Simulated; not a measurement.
# Al3As: structure types compared, part 2 of 2

Which of 2 starting structures gives the lowest energy for Al3As? Each is relaxed alike.

DFT PBE, scalar-relativistic, plane waves, PAW. Earlier steps stand in the parts before.

### Step 6. Probe: one point at the start (candidate B)


input.yaml

```yaml
crystal:
  lattice:
    - [4.6540836673, 0.0, 0.0]
    - [-2.3270418336, 4.0305546872, 0.0]
    - [0.0, 0.0, 8.130799086]
  atoms:
    - { symbol: Al, position: [0.0, 0.0, 0.25] }
    - { symbol: Al, position: [0.0, 0.0, 0.75] }
    - { symbol: Al, position: [0.3333333333, 0.6666666667, 0.5833] }
    - { symbol: Al, position: [0.6666666667, 0.3333333333, 0.0833] }
    - { symbol: Al, position: [0.3333333333, 0.6666666667, 0.9167] }
    - { symbol: Al, position: [0.6666666667, 0.3333333333, 0.4167] }
    - { symbol: As, position: [0.3333333333, 0.6666666667, 0.25] }
    - { symbol: As, position: [0.6666666667, 0.3333333333, 0.75] }
basis:
  ecutwfc: 420
kpoints:
  mp_grid: { grid: [6, 6, 2] }
hamiltonian:
  xc: pbe
scf:
  occupations: { method: gaussian, width: 0.1 }
  lower_state_search: "off"
output:
  forces: true
  stress: true
  eigenvalues: true
```

Started as:

```sh
dft run input.yaml --threads 1 --pin off --max-ram 2560MiB --backend cpu --events-out ev --progress --plain --runs-dir out
```

What it wrote, shortened:

```text
[...]
SCF converged after 7 iterations
Free energy (F): -12935.204824 eV
[...]
E sigma→0 (E₀):  -12935.196904 eV
Entropy (-TS):   -0.015840 eV (-1.980 meV/atom)
Fermi energy:    8.089658 eV
[...]
--- Forces (eV/Å), atoms counted from 1 ---
  atom   1  Al    -0.00000000     0.00000000     0.00000000
  atom   2  Al     0.00000000     0.00000000     0.00000000
  atom   3  Al     0.00000000    -0.00000000    -0.27757400
  atom   4  Al     0.00000000     0.00000000    -0.27757400
  atom   5  Al     0.00000000    -0.00000000     0.27757400
  atom   6  Al     0.00000000     0.00000000     0.27757400
  atom   7  As     0.00000000    -0.00000000     0.00000000
  atom   8  As    -0.00000000     0.00000000     0.00000000
[...]
--- Stress (GPa, compression-positive) ---
       -2.617711       0.000000       0.000000
        0.000000      -2.617711       0.000000
        0.000000       0.000000       2.838882
  P = ⅓ Tr σ = -0.7988 GPa (-7.988 kbar)
--- Band table (eV; the first three rows and the last of 14) ---
[...]
```

Wall time 2.1 s (1 thread of Intel Xeon 6975P-C (Granite Rapids), shared host); peak memory 0.41 GiB.

Read-out: pressure -0.8 GPa, largest force 0.28 eV/Å, gap on this mesh none (metal). By this gap the next run takes a mesh of 12×12×6.

### Step 7. Full relaxation (candidate B)

input.yaml: that of step 6 with these lines changed.

```diff
@@ -17,3 +17,3 @@
 kpoints:
-  mp_grid: { grid: [6, 6, 2] }
+  mp_grid: { grid: [12, 12, 6] }
 hamiltonian:
@@ -22,3 +22,2 @@
   occupations: { method: gaussian, width: 0.1 }
-  lower_state_search: "off"
 output:
@@ -27 +26,10 @@
   eigenvalues: true
+  write_density: true
+  write_potential: true
+  elf: true
+  volumetric_format: npy
+relax:
+  adjacent_minimum: "off"
+  f_tol: 0.01
+  max_steps: 80
+  cell: { stress_tol: 0.05 }
```

Started as:

```sh
dft run input.yaml --threads 1 --pin off --max-ram 2560MiB --backend cpu --events-out ev --progress --plain --runs-dir out
```

What it wrote, shortened:

```text
Warning: RAYON_NUM_THREADS=1 ignored (pool sized by the plan → 1); use --threads N
[...]
Pseudopotentials: kind: paw
Pseudopotential: Al, paw, valence charge 3, recommended cutoff 420 eV (normal), Al.paw
Pseudopotential: As, paw, valence charge 15, recommended cutoff 420 eV (normal), As.paw
Functional definition: PBE
[...]
Crystal: 8 atoms, lattice volume = 152.522 Å³
Basis set: ecut = 420 eV, 2997 PW (Γ), exchange–correlation on 64×64×120 points (8 copies of the dense FFT grid, shifted against one another)
Bands: 32, of which v1, the nominal top of the filled ones, is band 24 counted from 1 (23 counted from 0)
Symmetry: 24 space group operations
Space group: P63/mmc (ITA 194), of the structure as read, at distance tolerance 5.3e-5 Å
k-points: 76 of 864
[...]
SCF iter   1: F=—  HF=-12935.133043 eV  |F-HF|=—  |Δ(HF+E_count)|=         —  Δρ=2.17e-3  dr2=1.64e-2  ethr=1.77e-3  ⟨swp⟩=6.9  Hψ=11306  notcnv=0  defer=2
[...]
--- Relaxed structure (4 steps of the walk, 4 accepted, 1 SCFs on fresh bases) ---
  F+E_penalty+E_count = -12935.15171182 eV   max|allowed force component| = 1.060e-3 eV/Å   (the final SCF, on the basis selected at the relaxed cell)
  cell:  # Å, volume = 152.0001 Å³
    - [4.633919043224698, -2.874248199347112e-11, 0.0]
    - [-2.3169595215874574, 4.01309161052744, 0.0]
    - [0.0, 0.0, 8.173656991161725]
  atoms:
    - { symbol: Al, position: [-1.990448354512267e-34, -1.6803775567753156e-33, 0.25] }
    - { symbol: Al, position: [6.491693955764814e-34, 2.3334152802641264e-33, 0.75] }
    - { symbol: Al, position: [0.33333333333333326, 0.6666666666666666, 0.5782579995963724] }
    - { symbol: Al, position: [0.6666666666666667, 0.3333333333333333, 0.07825799959637238] }
    - { symbol: Al, position: [0.33333333333333326, 0.6666666666666666, 0.9217420004036276] }
    - { symbol: Al, position: [0.6666666666666667, 0.3333333333333333, 0.42174200040362764] }
    - { symbol: As, position: [0.33333333333333326, 0.6666666666666666, 0.25] }
    - { symbol: As, position: [0.6666666666666667, 0.3333333333333333, 0.75] }
```

Run time: 54 s. Hardware: 1 thread of Intel Xeon 6975P-C (Granite Rapids), shared host; peak memory 0.61 GiB.

Step by step:

```csv
step,energy from step 1 (eV/cell),largest force component (eV/Å),pressure (GPa),volume (Å³)
1,0.0000,0.2766,-0.09,152.52
2,-0.0225,0.0179,0.07,151.87
3,-0.0229,0.0026,-0.01,152.07
4,-0.0230,0.0010,0.02,152.00
5,-0.0229,0.0011,0.01,152.00
```

Step 1 is the start. Step 5 repeats the geometry before it on a plane-wave basis chosen anew for that cell, so its energy need not be comparable with the rows above.

|  | before | after | change |
| --- | --- | --- | --- |
| a (Å) | 4.654 | 4.634 | -0.4 % |
| b (Å) | 4.654 | 4.634 | -0.4 % |
| c (Å) | 8.131 | 8.174 | +0.5 % |
| volume (Å³/atom) | 19.07 | 19.00 | -0.3 % |
| shortest distance (Å) | 2.687 | 2.675 | -0.4 % |
| space group (0.01 Å) | P6_3/mmc | P6_3/mmc | same |

The run keeps the 24 symmetry operations of the start, so it could not have lowered the symmetry.

Density in a lattice plane of the grid's cell (edges 4.63 and 8.17 Å, at 0.333 of the third edge), which holds Al and As.

Values in e/Å³, 12 rows by 6 columns:
```
 0.12  0.13  0.12  0.18  0.30  0.18
 0.16  0.16  0.16  0.43  2.05  0.43
 0.19  0.17  0.19  1.06 32.08  1.05
 0.16  0.16  0.16  0.43  2.32  0.43
 0.12  0.14  0.12  0.18  0.29  0.18
 0.11  0.10  0.11  0.19  0.16  0.19
 0.12  0.10  0.12  0.17  0.07  0.17
 0.16  0.19  0.16  0.20  0.18  0.20
 0.19  0.30  0.19  0.16  0.21  0.16
 0.16  0.19  0.16  0.20  0.18  0.20
 0.12  0.10  0.12  0.17  0.07  0.17
 0.11  0.10  0.11  0.19  0.16  0.19
```
Columns run along the first of these edges and rows up along the second, over one cell in 6 and 12 even steps from the bottom left corner. Atoms in the plane (fractional): Al at (0.67, 0.08), Al at (0.67, 0.42), As at (0.67, 0.75).

ELF in the same plane.

Ten even steps from ' ' (0.10) to '@' (0.70):
```
==++****++====**%%@@@@##++==
--++##**++----++##%%%%##==--
--++##**++--++##%%@@@@%%**==
==++****++++##%%**====%%%%**
++++****++++##%%==--::**%%##
==++****++++##%%**--==##%%**
==++##**++--++##%%@@%%%%**==
--++##**++----++##%%%%##==--
==++****++====**%%@@%%##++==
++========++##%%++----**%%**
==::::::--++%%**  ::....%%##
--::::::::==##**  --....####
========--==**%%++::::**##++
==**####++====**%%@@@@%%**==
++##@@%%**==--++%%@@@@##==--
==**####++====**@@@@@@%%**==
--======--==**%%==..::**##++
--::::::::==##**  --::..####
==::::::--++%%**  ::  ..%%##
++========++##%%++----##%%**
```
Columns run along the first of these edges and rows up along the second, over one cell in 14 and 20 even steps from the bottom left corner. Atoms in the plane (fractional): Al at (0.67, 0.08), Al at (0.67, 0.42), As at (0.67, 0.75).

Both are smooth fields of the valence electrons: close to the nuclei they are not physical.

The highest ELF values outside the cores: 0.73 on the Al–Al line, 1.1 Å from Al; 0.69 on the Al–As line, 1.0 Å from Al; 0.67 in the shell around As, 0.8 Å from As.

### Step 8. Changed: xc r2scan, chi_scale 0.1, lower_state_search standard, ecutwfc left out

input.yaml

```yaml
crystal:
  lattice:
    - [4.6339190432, 0.0, 0.0]
    - [-2.3169595216, 4.0130916105, 0.0]
    - [0.0, 0.0, 8.1736569912]
  atoms:
    - { symbol: Al, position: [0.0, 0.0, 0.25] }
    - { symbol: Al, position: [0.0, 0.0, 0.75] }
    - { symbol: Al, position: [0.3333333333, 0.6666666667, 0.5782579996] }
    - { symbol: Al, position: [0.6666666667, 0.3333333333, 0.0782579996] }
    - { symbol: Al, position: [0.3333333333, 0.6666666667, 0.9217420004] }
    - { symbol: Al, position: [0.6666666667, 0.3333333333, 0.4217420004] }
    - { symbol: As, position: [0.3333333333, 0.6666666667, 0.25] }
    - { symbol: As, position: [0.6666666667, 0.3333333333, 0.75] }
kpoints:
  mp_grid: { grid: [12, 12, 6] }
hamiltonian:
  xc: r2scan
scf:
  occupations: { method: gaussian, width: 0.1 }
  initial_density: { chi_scale: 0.1 }
  lower_state_search: standard
output:
  forces: true
  eigenvalues: true
  stress: true
```

Started as:

```sh
dft run input.yaml --threads 1 --pin off --max-ram 2560MiB --backend cpu --events-out ev --progress --plain --runs-dir out
```

What it wrote, shortened:

```text
Warning: RAYON_NUM_THREADS=1 ignored (pool sized by the plan → 1); use --threads N
[...]
Pseudopotentials: kind: paw
Pseudopotential: Al, paw, valence charge 3, recommended cutoff 500 eV (meta_gga), Al.paw
Pseudopotential: As, paw, valence charge 15, recommended cutoff 500 eV (meta_gga), As.paw
Functional definition: r2SCAN
[...]
Crystal: 8 atoms, lattice volume = 152.000 Å³
Basis set: ecut = 500 eV, 3851 PW (Γ), exchange–correlation on 144×144×240 points (64 copies of the dense FFT grid, shifted against one another)
Bands: 32, of which v1, the nominal top of the filled ones, is band 24 counted from 1 (23 counted from 0)
Symmetry: 24 space group operations
Space group: P63/mmc (ITA 194), of the structure as read, at distance tolerance 5.3e-5 Å
k-points: 76 of 864
[...]
SCF converged after 8 iterations
Free energy (F): -12968.670890 eV
[...]
E sigma→0 (E₀):  -12968.661020 eV
Entropy (-TS):   -0.019741 eV (-2.468 meV/atom)
Fermi energy:    8.083837 eV
[...]
--- Forces (eV/Å), atoms counted from 1 ---
  atom   1  Al     0.00000000    -0.00000000     0.00000000
  atom   2  Al     0.00000000     0.00000000     0.00000000
  atom   3  Al    -0.00000000    -0.00000000     0.01548295
  atom   4  Al    -0.00000000     0.00000000     0.01548295
  atom   5  Al     0.00000000    -0.00000000    -0.01548295
  atom   6  Al     0.00000000     0.00000000    -0.01548295
  atom   7  As     0.00000000    -0.00000000     0.00000000
  atom   8  As    -0.00000000     0.00000000     0.00000000
[...]
--- Stress (GPa, compression-positive) ---
       -2.201289       0.000000       0.000000
        0.000000      -2.201289       0.000000
        0.000000       0.000000      -1.832787
  P = ⅓ Tr σ = -2.0785 GPa (-20.785 kbar)
--- Band table (eV; the first three rows and the last of 76) ---
[...]
```

Wall time 22 s (1 thread of Intel Xeon 6975P-C (Granite Rapids), shared host); peak memory 0.91 GiB.

```tsv
run	ending	energy change	pressure (GPa)	gap (eV)	force (eV/Å)	cycles	time
step 7	converged	-	0.0	0.00	0.00	-	54 s
variant	converged	not comparable	-2.1	0.00	0.02	8	22 s
```

A change of functional puts the total energy on another scale; the pressure goes from 0.0 to -2.1 GPa. The search for lower states and cutoff changed too.

### Step 9. Results

This closing draws on all 2 parts.

Formation energies count from the elements, computed with the same settings in runs not shown here.

Rows marked E are candidates relaxed earlier by the same steps.

```
candidate                                 start  space group at the end  atoms  volume (Å³/atom)  energy above the lowest (meV/atom)  gap on the mesh (eV)  formation energy (eV/atom)
       E1  TiAl3 (D0_22) type (I4/mmm, No. 139)                  I4/mmm      4             17.44                                 0.0                  0.00                      +0.108
        A    Cu3Au (L1_2) type (Pm-3m, No. 221)                   Pm-3m      4             17.59                                 4.4                  0.00                      +0.112
        B        Na3As type (P6_3/mmc, No. 194)                P6_3/mmc      8             19.00                               161.3                  0.00                      +0.269
```

What this shows: The lowest is E1, in I4/mmm; A follows 4 meV/atom higher. Other structures, not tried here, may lie lower. The lowest formation energy here, +0.11 eV/atom, is positive, so the elements lie lower than the structures tried; another structure of the compound can lie lower.
